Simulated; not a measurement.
# TeIrS3: a trial structure relaxed, part 3 of 3

Aim: relax TeIrS3 from this start, hexagonal perovskite (2H) type (P6_3/mmc, No. 194), and see where it ends.

DFT PBE, scalar-relativistic, plane waves, PAW. The steps go on from the part before.

**4. The relaxation**

The input, input.yaml:

```yaml
crystal:
  lattice:
    - [6.5199060992, 0.0, 0.0]
    - [-3.2599530496, 5.6464043122, 0.0]
    - [0.0, 0.0, 5.6104424016]
  atoms:
    - { symbol: Te, position: [0.3333333333, 0.6666666667, 0.75] }
    - { symbol: Te, position: [0.6666666667, 0.3333333333, 0.25] }
    - { symbol: Ir, position: [0.0, 0.0, 0.5] }
    - { symbol: Ir, position: [0.0, 0.0, 0.0] }
    - { symbol: S, position: [0.1679196805, 0.3358393609, 0.25] }
    - { symbol: S, position: [0.8320803195, 0.1679196805, 0.75] }
    - { symbol: S, position: [0.8320803195, 0.6641606391, 0.75] }
    - { symbol: S, position: [0.1679196805, 0.8320803195, 0.25] }
    - { symbol: S, position: [0.6641606391, 0.8320803195, 0.25] }
    - { symbol: S, position: [0.3358393609, 0.1679196805, 0.75] }
basis:
  ecutwfc: 420
kpoints:
  mp_grid: { grid: [6, 6, 8] }
hamiltonian:
  xc: pbe
scf:
  occupations: { method: gaussian, width: 0.1 }
output:
  forces: true
  stress: true
  eigenvalues: true
relax:
  adjacent_minimum: "off"
  f_tol: 0.01
  max_steps: 80
  cell: { stress_tol: 0.05 }
```

Started as:

```bash
> dft run input.yaml --threads 1 --pin off --max-ram 2560MiB --backend cpu --events-out ev --progress --plain --runs-dir out
```

What it wrote:

```text
Warning: RAYON_NUM_THREADS=1 ignored (pool sized by the plan → 1); use --threads N
Engine: dft, x86_64-unknown-linux-gnu
Pseudopotentials: kind: paw
Pseudopotential: Te, paw, valence charge 16, recommended cutoff 420 eV (normal), Te.paw
Pseudopotential: Ir, paw, valence charge 17, recommended cutoff 420 eV (normal), Ir.paw
Pseudopotential: S, paw, valence charge 6, recommended cutoff 420 eV (normal), S.paw
Functional definition: PBE
  parameter kappa = 0.804
  parameter beta = 0.06672455060314922
  exchange = pbe_x(kappa = kappa, mu = beta*pi^2/3)
  correlation = pbe_c(beta = beta)
Crystal: 10 atoms, lattice volume = 206.543 Å³
Basis set: ecut = 420 eV, 4039 PW (Γ), exchange–correlation on 90×90×80 points (8 copies of the dense FFT grid, shifted against one another)
Bands: 62, of which v1, the nominal top of the filled ones, is band 51 counted from 1 (50 counted from 0)
Symmetry: 24 space group operations
Space group: P63/mmc (ITA 194), of the structure as read, at distance tolerance 5.9e-5 Å
k-points: 35 of 288
Non-local potential: Te, projectors of the file, l = 0: 2, l = 1: 2, l = 2: 2, l = 3: 2
Non-local potential: Ir, projectors of the file, l = 0: 3, l = 1: 2, l = 2: 2, l = 3: 1
Non-local potential: S, projectors of the file, l = 0: 2, l = 1: 2, l = 2: 2
PAW form: soft (Blöchl's): semilocal exchange-correlation on the pseudo side does not see the compensation charge
PAW one-centre angular grid: Te, 590 points (default); XC on 64 Gauss nodes
PAW one-centre angular grid: Ir, 590 points (default); XC on 64 Gauss nodes
PAW one-centre angular grid: S, 110 points (default); XC on 64 Gauss nodes
Initial density: superposition of atomic densities (neutral atoms: chi_scale 0, normalization atom), corrected by the library's trained network
Initial wavefunctions: pseudopotential atomic-orbital guess
Functional: x = pbe(κ = 0.804, μ = 0.2195149727645171), c = pbe(β = 0.06672455060314922)
SCF iter   1: F=—  HF=-43241.364410 eV  |F-HF|=—  |Δ(HF+E_count)|=         —  Δρ=8.83e-3  dr2=1.44e-1  ethr=1.77e-3  ⟨swp⟩=7.5  Hψ=8729  notcnv=0
preconditioner: auto → Kerker (q_TF=auto, 2.426 Å⁻¹)  [metal: Δε(μ)=0.016 eV  Ē_g=7.978 eV  σ=0.100 eV  W_gap=0.09  n_scr=46 (ndim 8)  ℏωp=21.0 eV  f_vac=0.000  D(μ)=6.27/eV (n_scr^D=46)]
SCF iter   2: F=—  HF=-43241.341494 eV  |F-HF|=—  |Δ(HF+E_count)|=   2.29e-2  Δρ=4.49e-3  dr2=4.07e-2  ethr=1.41e-4  ⟨swp⟩=1.1  Hψ=2524  notcnv=0
SCF iter   3: F=—  HF=-43241.332482 eV  |F-HF|=—  |Δ(HF+E_count)|=   9.01e-3  Δρ=4.95e-4  dr2=7.12e-4  ethr=3.99e-5  ⟨swp⟩=2.0  Hψ=3204  notcnv=0
SCF iter   4: F=—  HF=-43241.332400 eV  |F-HF|=—  |Δ(HF+E_count)|=   8.14e-5  Δρ=1.53e-4  dr2=8.68e-5  ethr=6.98e-7  ⟨swp⟩=2.5  Hψ=3619  notcnv=0
SCF iter   5: F=—  HF=-43241.332573 eV  |F-HF|=—  |Δ(HF+E_count)|=   1.73e-4  Δρ=5.06e-5  dr2=1.01e-5  ethr=8.51e-8  ⟨swp⟩=2.7  Hψ=3289  notcnv=0
SCF iter   6: F=—  HF=-43241.332575 eV  |F-HF|=—  |Δ(HF+E_count)|=   1.91e-6  Δρ=1.38e-5  dr2=7.59e-7  ethr=9.90e-9  ⟨swp⟩=2.2  Hψ=2892  notcnv=0
SCF iter   7: F=-43241.332575 eV  HF=-43241.332575 eV  |F-HF|=1.07e-8  |Δ(HF+E_count)|=   9.95e-8  Δρ=3.56e-6  dr2=3.99e-8  ethr=9.80e-11  ⟨swp⟩=11.2  Hψ=9968  notcnv=0
SCF 1 converged in 7 iterations: F = -43241.332575 eV  dr2 = 3.99e-8
relax step   1: F+E_penalty+E_count = -43241.33257517 eV  Δ(F+E_penalty+E_count) = +0.000e0 eV  max|allowed force component| = 3.949e-2 eV/Å  Δτ_max = 0.0000 Å  P = -0.175 GPa  Ω = 206.543 Å³  (7 SCF iters, dr2 threshold 1.00e-7 eV, accepted)
Crystal: 10 atoms, lattice volume = 205.945 Å³
Basis set: ecut = 420 eV, 4063 PW (Γ), exchange–correlation on 90×90×80 points (8 copies of the dense FFT grid, shifted against one another)
Initial density: handed on by an earlier stage of this run
Initial wavefunctions: those handed on with the density
iter 1 solved again at ethr=9.57e-7 eV; its pass at ethr=3.10e-3 eV (dr2=9.76e-4 eV) is discarded
SCF iter   1: F=—  HF=-43241.336554 eV  |F-HF|=—  |Δ(HF+E_count)|=         —  Δρ=8.36e-4  dr2=8.31e-4  ethr=9.57e-7  ⟨swp⟩=2.2  Hψ=10916  notcnv=0
preconditioner: auto → Kerker (q_TF=auto, 2.427 Å⁻¹)  [metal: Δε(μ)=0.019 eV  Ē_g=7.979 eV  σ=0.100 eV  W_gap=0.11  n_scr=46 (ndim 8)  ℏωp=21.0 eV  f_vac=0.000  D(μ)=5.81/eV (n_scr^D=46)]
SCF iter   2: F=—  HF=-43241.336435 eV  |F-HF|=—  |Δ(HF+E_count)|=   1.18e-4  Δρ=4.54e-4  dr2=2.66e-4  ethr=8.15e-7  ⟨swp⟩=1.0  Hψ=2170  notcnv=0
SCF iter   3: F=—  HF=-43241.336570 eV  |F-HF|=—  |Δ(HF+E_count)|=   1.35e-4  Δρ=5.22e-5  dr2=1.01e-5  ethr=2.60e-7  ⟨swp⟩=2.5  Hψ=3251  notcnv=0
SCF iter   4: F=—  HF=-43241.336571 eV  |F-HF|=—  |Δ(HF+E_count)|=   1.02e-6  Δρ=1.93e-5  dr2=1.06e-6  ethr=9.90e-9  ⟨swp⟩=1.7  Hψ=3041  notcnv=0
iter 5 did not close the SCF: its close was put off for the readings that it lacked (scf_convergence_deferred on its scf_iter line)
SCF iter   5: F=-43241.336571 eV  HF=-43241.336571 eV  |F-HF|=8.82e-8  |Δ(HF+E_count)|=   1.01e-7  Δρ=8.21e-6  dr2=1.91e-7  ethr=1.04e-9  ⟨swp⟩=2.0  Hψ=3716  notcnv=0
SCF iter   6: F=-43241.336571 eV  HF=-43241.336571 eV  |F-HF|=1.09e-10  |Δ(HF+E_count)|=   1.68e-8  Δρ=1.78e-6  dr2=9.40e-9  ethr=1.88e-10  ⟨swp⟩=3.9  Hψ=8009  notcnv=0
SCF 2 converged in 6 iterations: F = -43241.336571 eV  dr2 = 9.40e-9
relax step   2: F+E_penalty+E_count = -43241.33657114 eV  Δ(F+E_penalty+E_count) = -3.996e-3 eV  max|allowed force component| = 4.493e-3 eV/Å  Δτ_max = 0.0005 Å  P = +0.011 GPa  Ω = 205.945 Å³  energy of the carried Pulay correction = +8.789e-5 eV  (6 SCF iters, dr2 threshold 4.53e-7 eV, accepted)
Crystal: 10 atoms, lattice volume = 206.064 Å³
iter 1 solved again at ethr=1.17e-7 eV; its pass at ethr=3.10e-3 eV (dr2=1.20e-4 eV) is discarded
SCF iter   1: F=—  HF=-43241.336510 eV  |F-HF|=—  |Δ(HF+E_count)|=         —  Δρ=2.04e-4  dr2=9.35e-5  ethr=1.17e-7  ⟨swp⟩=3.1  Hψ=9826  notcnv=0
preconditioner: auto → Kerker (q_TF=auto, 2.427 Å⁻¹)  [metal: Δε(μ)=0.021 eV  Ē_g=7.976 eV  σ=0.100 eV  W_gap=0.12  n_scr=46 (ndim 8)  ℏωp=21.0 eV  f_vac=0.000  D(μ)=5.82/eV (n_scr^D=46)]
SCF iter   2: F=—  HF=-43241.336830 eV  |F-HF|=—  |Δ(HF+E_count)|=   3.20e-4  Δρ=1.06e-4  dr2=2.36e-5  ethr=9.17e-8  ⟨swp⟩=1.0  Hψ=2170  notcnv=0
SCF iter   3: F=—  HF=-43241.336681 eV  |F-HF|=—  |Δ(HF+E_count)|=   1.49e-4  Δρ=1.16e-5  dr2=4.01e-7  ethr=2.31e-8  ⟨swp⟩=1.5  Hψ=2382  notcnv=0
iter 4 did not close the SCF: its close was put off for the readings that it lacked (scf_convergence_deferred on its scf_iter line)
SCF iter   4: F=-43241.336681 eV  HF=-43241.336681 eV  |F-HF|=1.46e-9  |Δ(HF+E_count)|=   3.32e-8  Δρ=3.00e-6  dr2=2.17e-8  ethr=3.93e-10  ⟨swp⟩=2.0  Hψ=3234  notcnv=0
iter 5 did not close the SCF: its close was put off for the readings that it lacked (scf_convergence_deferred on its scf_iter line)
SCF iter   5: F=-43241.336681 eV  HF=-43241.336681 eV  |F-HF|=3.57e-10  |Δ(HF+E_count)|=   5.45e-9  Δρ=8.62e-7  dr2=2.38e-9  ethr=2.13e-11  ⟨swp⟩=2.2  Hψ=3519  notcnv=0
SCF iter   6: F=-43241.336681 eV  HF=-43241.336681 eV  |F-HF|=7.28e-12  |Δ(HF+E_count)|=  8.22e-10  Δρ=2.98e-7  dr2=3.45e-10  ethr=2.33e-12  ⟨swp⟩=2.3  Hψ=6958  notcnv=0
SCF 3 converged in 6 iterations: F = -43241.336681 eV  dr2 = 3.45e-10
relax step   3: F+E_penalty+E_count = -43241.33668123 eV  Δ(F+E_penalty+E_count) = -1.101e-4 eV  max|allowed force component| = 2.165e-3 eV/Å  Δτ_max = 0.0007 Å  P = -0.018 GPa  Ω = 206.064 Å³  energy of the carried Pulay correction = +7.035e-5 eV  (6 SCF iters, dr2 threshold 2.73e-8 eV, accepted)
Initial wavefunctions: pseudopotential atomic-orbital guess (no wavefunctions were taken with the density)
iter 1 solved again at ethr=1.78e-7 eV; its pass at ethr=3.10e-3 eV (dr2=1.82e-4 eV) is discarded
SCF iter   1: F=—  HF=-43241.336388 eV  |F-HF|=—  |Δ(HF+E_count)|=         —  Δρ=5.53e-5  dr2=1.71e-7  ethr=1.78e-7  ⟨swp⟩=3.5  Hψ=14381  notcnv=0
preconditioner: auto → Kerker (q_TF=auto, 2.427 Å⁻¹)  [metal: Δε(μ)=0.022 eV  Ē_g=7.976 eV  σ=0.100 eV  W_gap=0.12  n_scr=46 (ndim 8)  ℏωp=21.0 eV  f_vac=0.000  D(μ)=5.83/eV (n_scr^D=46)]
SCF iter   2: F=—  HF=-43241.336618 eV  |F-HF|=—  |Δ(HF+E_count)|=   2.30e-4  Δρ=2.80e-5  dr2=4.23e-8  ethr=1.67e-10  ⟨swp⟩=2.7  Hψ=4006  notcnv=0
SCF iter   3: F=—  HF=-43241.336632 eV  |F-HF|=—  |Δ(HF+E_count)|=   1.42e-5  Δρ=1.81e-6  dr2=7.18e-10  ethr=4.14e-11  ⟨swp⟩=2.1  Hψ=3080  notcnv=0
SCF iter   4: F=—  HF=-43241.336632 eV  |F-HF|=—  |Δ(HF+E_count)|=   5.13e-8  Δρ=3.02e-7  dr2=1.25e-10  ethr=1.00e-12  ⟨swp⟩=2.1  Hψ=3061  notcnv=0
iter 5 did not close the SCF: its close was put off for the readings that it lacked (scf_convergence_deferred on its scf_iter line)
SCF iter   5: F=-43241.336632 eV  HF=-43241.336632 eV  |F-HF|=0.00e0  |Δ(HF+E_count)|=  1.24e-10  Δρ=4.75e-8  dr2=5.78e-12  ethr=1.00e-12  ⟨swp⟩=1.0  Hψ=2170  notcnv=0
iter 6 did not close the SCF: its close was put off for the readings that it lacked (scf_convergence_deferred on its scf_iter line)
SCF iter   6: F=-43241.336632 eV  HF=-43241.336632 eV  |F-HF|=1.46e-11  |Δ(HF+E_count)|=  7.28e-12  Δρ=1.24e-8  dr2=5.58e-13  ethr=1.00e-12  ⟨swp⟩=1.0  Hψ=2170  notcnv=0
iter 7 did not close the SCF: its close was put off for the readings that it lacked (scf_convergence_deferred on its scf_iter line)
SCF iter   7: F=-43241.336632 eV  HF=-43241.336632 eV  |F-HF|=1.46e-11  |Δ(HF+E_count)|=  1.46e-11  Δρ=4.21e-9  dr2=5.64e-14  ethr=1.00e-12  ⟨swp⟩=1.0  Hψ=2170  notcnv=0
iter 8 did not close the SCF: its close was put off for the readings that it lacked (scf_convergence_deferred on its scf_iter line)
SCF iter   8: F=-43241.336632 eV  HF=-43241.336632 eV  |F-HF|=2.18e-11  |Δ(HF+E_count)|=  1.46e-11  Δρ=1.80e-9  dr2=1.07e-14  ethr=1.00e-12  ⟨swp⟩=1.0  Hψ=2170  notcnv=0
SCF iter   9: F=-43241.336632 eV  HF=-43241.336632 eV  |F-HF|=0.00e0  |Δ(HF+E_count)|=  2.18e-11  Δρ=4.90e-10  dr2=8.18e-16  ethr=1.00e-12  ⟨swp⟩=2.1  Hψ=4992  notcnv=0
SCF 4 converged in 9 iterations: F = -43241.336632 eV  dr2 = 8.18e-16
relax step   4: F+E_penalty+E_count = -43241.33663217 eV  Δ(F+E_penalty+E_count) = +4.907e-5 eV  max|allowed force component| = 2.168e-3 eV/Å  Δτ_max = 0.0000 Å  P = -0.018 GPa  Ω = 206.064 Å³  stress off target by 1.89e-2 GPa  SCF on the basis re-selected at this cell (its energy is not comparable with the rows above)  (9 SCF iters)
basis re-selected at this cell: Δ(F+E_penalty+E_count) = +4.907e-5 eV, ΔP = +0.000 GPa vs the last step (what re-selecting the basis moved, of the pressure what is left beyond the Pulay correction that the steps carried, after the strain that the cell walked since its last selection, with what the two solves' SCF thresholds leave and, on support functions, any second-order correction that the steps lacked; it is no measure of the basis error at this ecutwfc). This SCF's stress stands 1.89e-2 GPa from its target on what of the cell is left free (relax.cell.stress_tol is 5.00e-2 GPa) and its largest allowed force component is 2.17e-3 eV/Å (relax.f_tol is 1.00e-2 eV/Å): within both
SCF converged after 9 iterations
Free energy (F): -43241.336632 eV
Harris-Foulkes:  -43241.336632 eV  (|F-HF|=0.00e0)
Internal energy: -43241.307457 eV  (E = F + TS)
E sigma→0 (E₀):  -43241.322045 eV
Entropy (-TS):   -0.029175 eV (-2.917 meV/atom)
Fermi energy:    9.762496 eV
--- Per-component energies (eV) ---
  E_band       = -1066.825777
  E_kinetic    = 2237.581638
  E_local      = -7978.429935  (includes V_loc(G=0)·N_el)
  E_nonlocal   = -303.356954
  E_hartree    = 3777.124773
  E_xc         = -1361.130190
  E_vxc        = -1325.224153  (∫ρ·V_xc dr)
  E_paw        = -31371.699364  (= ΣΔE_a)
  E_vpaw       = -1251.645705  (= ΣTr[D̂ρ^β])
  E_aug_tail   = -0.000212  (compensation charges beyond the density's cutoff)
  E_ewald      = -8241.397213
  E_smearing   = -0.029175  (= −TS)
  E_closure    = 0.000000  (closes the sum)
  Σ components = -43241.336632   (vs F -43241.336632, Δ=0.00e0)
--- Forces (eV/Å), atoms counted from 1 ---
  atom   1  Te     0.00000000     0.00000000     0.00000000
  atom   2  Te     0.00000000    -0.00000000     0.00000000
  atom   3  Ir     0.00000000     0.00000000     0.00000000
  atom   4  Ir    -0.00000000     0.00000000    -0.00000000
  atom   5  S      0.00000000     0.00216786     0.00000000
  atom   6  S     -0.00187743     0.00108393     0.00000000
  atom   7  S     -0.00000000    -0.00216786     0.00000000
  atom   8  S      0.00187743    -0.00108393     0.00000000
  atom   9  S     -0.00187743    -0.00108393     0.00000000
  atom  10  S      0.00187743     0.00108393     0.00000000
  max |Σ_I F_I| component: 1.30e-17 eV/Å
--- Stress (GPa, compression-positive) ---
       -0.018940       0.000000       0.000000
        0.000000      -0.018940       0.000000
        0.000000       0.000000      -0.015678
  P = ⅓ Tr σ = -0.0179 GPa (-0.179 kbar)
--- Band table (eV; the first three rows and the last of 35) ---
  k-point 0: bands = ["-82.9940", "-82.9807", "-40.2954", "-40.0002", "-39.7696", "-39.7696", "-39.7368", "-39.7368", "-27.2836", "-27.2836", "-27.2835", "-27.2835", "-27.1856", "-27.1856", "-27.1853", "-27.1853", "-27.1477", "-27.1475", "-5.0035", "-2.9489", "-2.9489", "-2.9239", "-2.6430", "-2.6430", "-0.5743", "-0.4813", "2.7304", "3.1139", "3.3090", "3.3090", "4.8046", "4.8046", "5.1363", "5.7956", "5.7956", "5.9965", "5.9965", "6.1899", "6.5161", "6.5161", "7.5298", "7.7419", "7.7419", "7.8494", "7.8494", "8.3954", "8.4324", "8.4324", "8.5185", "9.7174", "10.4965", "10.7570", "11.5294", "11.5294", "11.5880", "11.5880", "12.0341", "12.0341", "13.9472", "13.9472", "15.6318", "16.1437"]
  k-point 1: bands = ["-82.9935", "-82.9812", "-40.2843", "-40.0116", "-39.7683", "-39.7683", "-39.7380", "-39.7380", "-27.2836", "-27.2836", "-27.2835", "-27.2835", "-27.1856", "-27.1856", "-27.1853", "-27.1853", "-27.1477", "-27.1475", "-4.9421", "-3.0322", "-2.9343", "-2.9343", "-2.6512", "-2.6512", "-0.5728", "-0.4629", "2.7492", "3.3207", "3.3669", "3.3669", "4.7080", "4.7080", "4.9214", "5.6505", "5.6505", "5.7237", "5.7237", "6.0437", "6.9174", "6.9174", "7.6911", "7.6911", "7.8611", "7.9003", "7.9003", "8.4650", "8.5558", "8.6336", "8.6336", "9.6601", "10.1718", "10.7151", "11.2046", "11.2046", "12.0094", "12.0094", "12.0117", "12.0117", "13.7991", "13.7991", "15.6569", "15.8443"]
  k-point 2: bands = ["-82.9920", "-82.9826", "-40.2528", "-40.0441", "-39.7648", "-39.7648", "-39.7416", "-39.7416", "-27.2836", "-27.2836", "-27.2835", "-27.2835", "-27.1856", "-27.1856", "-27.1854", "-27.1854", "-27.1477", "-27.1475", "-4.7625", "-3.3215", "-2.8937", "-2.8937", "-2.6761", "-2.6761", "-0.5504", "-0.4253", "2.8268", "3.5340", "3.5340", "3.8579", "4.4326", "4.5061", "4.5061", "5.2407", "5.2407", "5.4687", "5.4687", "5.8312", "7.4422", "7.4422", "7.7478", "7.7478", "8.0816", "8.0816", "8.4409", "8.5391", "8.6648", "8.9139", "8.9139", "9.4729", "9.5040", "10.7425", "11.0424", "11.0424", "11.9291", "11.9291", "12.4643", "12.4643", "13.4510", "13.4510", "15.0190", "15.4210"]
  k-point 34: bands = ["-82.9873", "-82.9873", "-40.1492", "-40.1492", "-39.7532", "-39.7532", "-39.7532", "-39.7532", "-27.2836", "-27.2836", "-27.2836", "-27.2836", "-27.1855", "-27.1855", "-27.1855", "-27.1855", "-27.1476", "-27.1476", "-3.6533", "-3.6533", "-3.2540", "-3.2540", "-2.8841", "-2.8841", "-0.7657", "-0.7657", "3.9664", "3.9664", "4.4714", "4.4714", "4.6341", "4.6341", "4.8898", "4.8898", "5.3952", "5.3952", "5.4077", "5.4077", "7.0123", "7.0123", "7.5948", "7.5948", "8.0143", "8.0143", "8.6684", "8.6684", "9.2450", "9.2450", "9.3120", "9.3120", "9.6278", "9.6278", "10.0296", "10.0296", "10.3119", "10.3119", "12.1640", "12.1640", "12.5064", "12.5064", "16.7640", "16.7640"]
--- Relaxed structure (3 steps of the walk, 3 accepted, 1 SCFs on fresh bases) ---
  F+E_penalty+E_count = -43241.33663217 eV   max|allowed force component| = 2.168e-3 eV/Å   (the final SCF, on the basis selected at the relaxed cell)
  cell:  # Å, volume = 206.0643 Å³
    - [6.489421666469661, 0.0, 0.0]
    - [-3.2447108332348304, 5.620004019031873, 0.0]
    - [0.0, 0.0, 5.650152131259942]
  atoms:
    - { symbol: Te, position: [0.33333333333333337, 0.6666666666666669, 0.7499999999999999] }
    - { symbol: Te, position: [0.6666666666666667, 0.33333333333333337, 0.24999999999999997] }
    - { symbol: Ir, position: [2.40020487494864e-22, 4.800409749897206e-22, 0.49999999999999994] }
    - { symbol: Ir, position: [2.4002048749488127e-22, 4.8004097498972e-22, -4.720044310190657e-36] }
    - { symbol: S, position: [0.16789573423769558, 0.33579146847539115, 0.24999999999999997] }
    - { symbol: S, position: [0.8321042657623043, 0.1678957342376956, 0.7499999999999999] }
    - { symbol: S, position: [0.8321042657623042, 0.6642085315246088, 0.7499999999999999] }
    - { symbol: S, position: [0.1678957342376957, 0.8321042657623045, 0.24999999999999997] }
    - { symbol: S, position: [0.6642085315246089, 0.8321042657623045, 0.24999999999999997] }
    - { symbol: S, position: [0.3357914684753912, 0.1678957342376956, 0.7499999999999999] }
```

Wall time 41 s (1 thread of AMD EPYC 9R45 (Zen 5), shared host); peak memory 0.73 GiB.

Step by step:

```
step  E - E(step 1) (eV/cell)  largest force component (eV/Å)  pressure (GPa)  volume (Å³)
   1                   0.0000                          0.0395           -0.18       206.54
   2                  -0.0040                          0.0045            0.01       205.95
   3                  -0.0041                          0.0022           -0.02       206.06
   4                  -0.0041                          0.0022           -0.02       206.06
```

Step 1 is the start. Step 4 repeats the geometry before it on a plane-wave basis chosen anew for that cell, so its energy need not be comparable with the rows above.

|  | before | after | change |
| --- | --- | --- | --- |
| a (Å) | 6.520 | 6.489 | -0.5 % |
| b (Å) | 6.520 | 6.489 | -0.5 % |
| c (Å) | 5.610 | 5.650 | +0.7 % |
| volume (Å³/atom) | 20.65 | 20.61 | -0.2 % |
| shortest distance (Å) | 2.359 | 2.357 | -0.1 % |
| space group (0.01 Å) | P6_3/mmc | P6_3/mmc | same |

Forces and stress were held to the start's 24 operations: a distortion of lower symmetry was not tested.

**5. Results**

What follows sums up all 3 parts. Changes of volume or cell count from the first structure of part 1.

Formation energies count from the elements, computed with the same settings in runs not shown here.

| quantity | value |
| --- | --- |
| cell | a = 6.489 Å, b = 6.489 Å, c = 5.650 Å, α = 90.00°, β = 90.00°, γ = 120.00° |
| space group | P6_3/mmc (No. 194) |
| volume | 20.61 Å³/atom |
| gap on the mesh | none (metal) |
| formation energy from the elements | +0.158 eV/atom |

The space group stayed P6_3/mmc, and from the first guess the volume went from 22.24 to 20.61 Å³/atom. The formation energy of +0.16 eV/atom is positive, so the elements lie lower than this structure; another structure of the compound can lie lower. The runs treat Ir, Te without spin-orbit coupling.
